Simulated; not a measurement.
# Rh: a trial structure relaxed, part 2 of 2

Aim: relax Rh from this start, simple hexagonal type (P6/mmm, No. 191), and see where it ends.

DFT r2SCAN, scalar-relativistic, plane waves, PAW. The steps go on from the part before.

**4. Relaxing cell and atoms**

Contents of input.yaml:

```yaml
crystal:
  lattice:
    - [2.6112910807, 0.0, 0.0]
    - [-1.3056455404, 2.2614444126, 0.0]
    - [0.0, 0.0, 2.5287073604]
  atoms:
    - { symbol: Rh, position: [0.0, 0.0, 0.0] }
basis:
  ecutwfc: 500
kpoints:
  mp_grid: { grid: [24, 24, 22] }
hamiltonian:
  xc: r2scan
scf:
  occupations: { method: gaussian, width: 0.1 }
output:
  forces: true
  stress: true
  eigenvalues: true
relax:
  adjacent_minimum: "off"
  f_tol: 0.01
  max_steps: 80
  cell: { stress_tol: 0.05 }
```

The program printed, cut to the lines that bear on the results:

```text
Warning: RAYON_NUM_THREADS=1 ignored (pool sized by the plan → 1); use --threads N
[...]
Pseudopotentials: kind: paw
Pseudopotential: Rh, paw, valence charge 17, recommended cutoff 500 eV (meta_gga), Rh.paw
Functional definition: r2SCAN
[...]
Crystal: 1 atoms, lattice volume = 14.933 Å³
Basis set: ecut = 500 eV, 405 PW (Γ), exchange–correlation on 80×80×80 points (64 copies of the dense FFT grid, shifted against one another)
Bands: 13, of which v1, the nominal top of the filled ones, is band 9 counted from 1 (8 counted from 0)
Symmetry: 24 space group operations
Space group: P6/mmm (ITA 191), of the structure as read, at distance tolerance 2.5e-5 Å
k-points: 732 of 12672
[...]
SCF iter   1: F=—  HF=-6414.762007 eV  |F-HF|=—  |Δ(HF+E_count)|=         —  Δρ=1.36e-2  dr2=1.27e-2  dr2_τ=6.63e-3  ethr=1.77e-3  ⟨swp⟩=5.4  Hψ=53720  notcnv=0
[...]
Entropy (-TS):   -0.007615 eV (-7.615 meV/atom)
Fermi energy:    19.907344 eV
[...]
--- Forces (eV/Å), atoms counted from 1 ---
  atom   1  Rh    -0.00000000     0.00000000     0.00000000
[...]
--- Stress (GPa, compression-positive) ---
        0.000997       0.000000       0.000000
       -0.000000       0.000997       0.000000
        0.000000       0.000000      -0.000300
  P = ⅓ Tr σ = 0.0006 GPa (0.006 kbar)
--- Band table (eV; the first three rows and the last of 732) ---
  k-point 0: bands = ["-60.8583", "-27.5332", "-27.5332", "-27.4827", "12.6107", "14.4194", "17.1689", "17.1689", "20.8040", "20.8040", "37.0127", "37.1178", "43.8480"]
[...]
--- Relaxed structure (4 steps of the walk, 4 accepted, 1 SCFs on fresh bases) ---
  F+E_penalty+E_count = -6414.77616969 eV   max|allowed force component| = 0.000e0 eV/Å   (the final SCF, on the basis selected at the relaxed cell)
  cell:  # Å, volume = 14.9403 Å³
    - [2.6158873968838985, 2.8918301550393543e-11, 0.0]
    - [-1.3079436984669932, 2.2654249391265435, 0.0]
    - [0.0, 0.0, 2.5211089484804954]
  atoms:
    - { symbol: Rh, position: [0.0, 0.0, 0.0] }
```

Wall time 80 s (1 thread of an Arm CPU, shared host); peak memory 0.55 GiB.

Step by step:

```csv
step,E - E(step 1) (eV/cell),largest force component (eV/Å),pressure (GPa),volume (Å³)
1,0.0000,0.0000,0.23,14.93
2,-0.0003,0.0000,-0.19,14.95
3,-0.0003,0.0000,0.08,14.93
4,-0.0003,0.0000,0.00,14.94
5,-0.0003,0.0000,0.00,14.94
```

Step 1 is the start. Step 5 repeats the geometry before it on a plane-wave basis chosen anew for that cell, so its energy need not be comparable with the rows above.

|  | before | after | change |
| --- | --- | --- | --- |
| a (Å) | 2.611 | 2.616 | +0.2 % |
| b (Å) | 2.611 | 2.616 | +0.2 % |
| c (Å) | 2.529 | 2.521 | -0.3 % |
| volume (Å³/atom) | 14.93 | 14.94 | +0.1 % |
| shortest distance (Å) | 2.529 | 2.521 | -0.3 % |
| space group (0.01 Å) | P6/mmm | P6/mmm | same |

Forces and stress were held to the start's 24 operations: a distortion of lower symmetry was not tested.

**5. Results**

What follows sums up all 2 parts. Changes of volume or cell count from the first structure of part 1.

```
       quantity                                                                       value
           cell  a = 2.616 Å, b = 2.616 Å, c = 2.521 Å, α = 90.00°, β = 90.00°, γ = 120.00°
    space group                                                            P6/mmm (No. 191)
         volume                                                               14.94 Å³/atom
gap on the mesh                                                                none (metal)
```

What this shows: The space group stayed P6/mmm, and from the first guess the volume went from 14.01 to 14.94 Å³/atom.
